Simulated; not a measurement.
# Sr2CoO4: the cost of one run

Computed with an electronic-structure code (DFT PBE+U (U_eff = 3.3 eV on Co 3d), scalar-relativistic, plane waves, PAW, unless a step's input says otherwise).

## (1) The system as given

It takes space group C2/m (No. 12, monoclinic). Conventional cell: a = 5.477 Å, b = 5.459 Å, c = 6.766 Å, α = 90.00°, β = 113.70°, γ = 90.00°. Around Sr (site symmetry m) lie 9 O at 2.51 to 2.74 Å. Co (site symmetry 2/m) is surrounded by 6 O at 1.93 Å. O (site symmetry m) is surrounded by 1 Co at 1.93 Å and 5 Sr at 2.51 to 2.74 Å. O (site symmetry -1) is surrounded by 2 Co at 1.93 Å and 4 Sr at 2.60 to 2.61 Å.

Cell or atoms stand a little off a more symmetric structure (I4/mmm at a tolerance of 0.3 Å), so results at this geometry aren't those of that ideal crystal.

Coordinates:

```xyz
7
Lattice="-1.9235 1.9368 6.1951 1.9367 -1.9236 6.1951 1.9297 1.9298 -6.1910" Properties=species:S:1:pos:R:3 pbc="T T T"
Sr    0.0106    0.0105    7.9454
Sr    0.0027    0.0027    4.4448
Co    0.0000    0.0000    0.0000
O     0.0094    0.0094   10.4559
O     0.0038    0.0038    1.9342
O     0.0031    1.9333    0.0020
O     1.9332    0.0031    0.0020
```

This cell comes from an earlier session at PBE+U (U_eff = 3.3 eV on Co 3d): 13.231 Å³/atom at -0.01 GPa, on a 8×8×10 mesh.

## (2) Coarse mesh, to find the state of the open shells

input.yaml

```yaml
crystal:
  lattice:
    - [3.8664541411, 0.0062004903, 0.0040834013]
    - [0.0062005828, 3.8665549564, 0.0040770611]
    - [0.0132305522, 0.0132095963, 12.3901725484]
  atoms:
    - { symbol: Sr, position: [0.0005340013, 0.000533057, 0.6412651606] }
    - { symbol: Sr, position: [-0.0005340013, -0.000533057, 0.3587348394] }
    - { symbol: Co, position: [0.0, 0.0, 0.0], spin: 5.0 }
    - { symbol: O, position: [-0.0004512868, -0.0004512789, 0.8438896927] }
    - { symbol: O, position: [0.0004512868, 0.0004512789, 0.1561103073] }
    - { symbol: O, position: [0.0, 0.5, 0.0] }
    - { symbol: O, position: [0.5, 0.0, 0.0] }
    - { symbol: Sr, position: [0.5005340013, 0.500533057, 1.1412651606] }
    - { symbol: Sr, position: [0.4994659987, 0.499466943, 0.8587348394] }
    - { symbol: Co, position: [0.5, 0.5, 0.5], spin: 5.0 }
    - { symbol: O, position: [0.4995487132, 0.4995487211, 1.3438896927] }
    - { symbol: O, position: [0.5004512868, 0.5004512789, 0.6561103073] }
    - { symbol: O, position: [0.5, 1.0, 0.5] }
    - { symbol: O, position: [1.0, 0.5, 0.5] }
basis:
  ecutwfc: 420
  ecutrho_ratio: 4
kpoints:
  mp_grid: { grid: [4, 4, 2] }
hamiltonian:
  xc: pbe
  hubbard: { sites: [{ species: Co, l: d, u_eff: 3.3 }] }
scf:
  occupations: { method: gaussian, width: 0.05 }
output:
  forces: true
  stress: true
  eigenvalues: true
  populations: true
  hubbard: { sites: [{ species: Co, l: d }] }
magnetization:
  spin_polarized: true
```

Started as:

```
$ dft run input.yaml --threads 4 --pin off --max-ram 10240MiB --backend cpu --events-out ev --progress --plain --runs-dir out
```

What time and memory should one allow on 4 threads of Intel Xeon Platinum 8488C (Sapphire Rapids), shared host?

About 5.8 min, with a peak of 2.3 GiB.
